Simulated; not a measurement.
# InP3: one candidate structure

Aim: relax InP3 from this start, AlF3 type (R-3c, No. 167), and see where it ends.

Method: DFT PBE, scalar-relativistic, plane waves, PAW.

1 further run of the same task is left out (it didn't finish).

## Step 1: The starting structure

It takes space group R-3c (No. 167, trigonal). The conventional cell has a = 6.104 Å, b = 6.104 Å, c = 15.408 Å, α = 90.00°, β = 90.00°, γ = 120.00°. Around In (site symmetry -3) lie 6 P at 2.22 Å. Around P (site symmetry 2) lie 2 In at 2.22 Å.

Coordinates:

```cif
data_structure
_symmetry_space_group_name_H-M 'R-3c:H'
_symmetry_Int_Tables_number 167
_cell_length_a 6.1039
_cell_length_b 6.1039
_cell_length_c 15.4082
_cell_angle_alpha 90.000
_cell_angle_beta 90.000
_cell_angle_gamma 120.000
_cell_volume 497.16
loop_
_atom_site_label
_atom_site_type_symbol
_atom_site_symmetry_multiplicity
_atom_site_Wyckoff_symbol
_atom_site_fract_x
_atom_site_fract_y
_atom_site_fract_z
_atom_site_occupancy
In1 In 6 b 0.33333 0.66667 0.16667 1
P1 P 18 e 0.09417 0.33333 0.08333 1
```

## Step 2: Quick check of gap, pressure and forces

The input, input.yaml:

```yaml
crystal:
  lattice:
    - [3.0519492634, 1.7620437287, 5.1360760673]
    - [-3.0519492634, 1.7620437287, 5.1360760673]
    - [0.0, -3.5240874575, 5.1360760673]
  atoms:
    - { symbol: In, position: [0.5, 0.5, 0.5] }
    - { symbol: In, position: [0.0, 0.0, 0.0] }
    - { symbol: P, position: [0.1775, 0.3225, 0.75] }
    - { symbol: P, position: [0.75, 0.1775, 0.3225] }
    - { symbol: P, position: [0.3225, 0.75, 0.1775] }
    - { symbol: P, position: [0.8225, 0.6775, 0.25] }
    - { symbol: P, position: [0.25, 0.8225, 0.6775] }
    - { symbol: P, position: [0.6775, 0.25, 0.8225] }
basis:
  ecutwfc: 420
kpoints:
  mp_grid: { grid: [6, 6, 6] }
hamiltonian:
  xc: pbe
scf:
  occupations: { method: gaussian, width: 0.1 }
  lower_state_search: "off"
output:
  forces: true
  stress: true
  eigenvalues: true
```

On the command line:

```sh
$ dft run input.yaml --threads 1 --pin off --max-ram 2560MiB --backend cpu --events-out ev --progress --plain --runs-dir out
```

The log of the run, cut to the lines that bear on the results:

```text
[...]
SCF converged after 6 iterations
Free energy (F): -15709.503809 eV
[...]
E sigma→0 (E₀):  -15709.487311 eV
Entropy (-TS):   -0.032995 eV (-4.124 meV/atom)
Fermi energy:    7.694071 eV
[...]
--- Forces (eV/Å), atoms counted from 1 ---
  atom   1  In    -0.00000000     0.00000000     0.00000000
  atom   2  In    -0.00000000     0.00000000    -0.00000000
  atom   3  P     -2.26044553     0.00000000     0.00000000
  atom   4  P      1.13022276    -1.95760325    -0.00000000
  atom   5  P      1.13022276     1.95760325     0.00000000
  atom   6  P      2.26044553     0.00000000    -0.00000000
  atom   7  P     -1.13022276     1.95760325     0.00000000
  atom   8  P     -1.13022276    -1.95760325    -0.00000000
[...]
--- Stress (GPa, compression-positive) ---
       42.038311       0.000000       0.000000
        0.000000      42.038311      -0.000000
        0.000000      -0.000000      42.685967
  P = ⅓ Tr σ = 42.2542 GPa (422.542 kbar)
--- Band table (eV; the first three rows and the last of 32) ---
[...]
```

Wall time 4.8 s (1 thread of AMD EPYC 9R45 (Zen 5), shared host); peak memory 0.52 GiB.

Read-out: pressure 42.3 GPa, largest force 2.26 eV/Å, gap on this mesh none (metal). With stress or forces this large, a rough relaxation on a coarse mesh goes ahead of the careful one.

(Continued in part 2 of 4.)
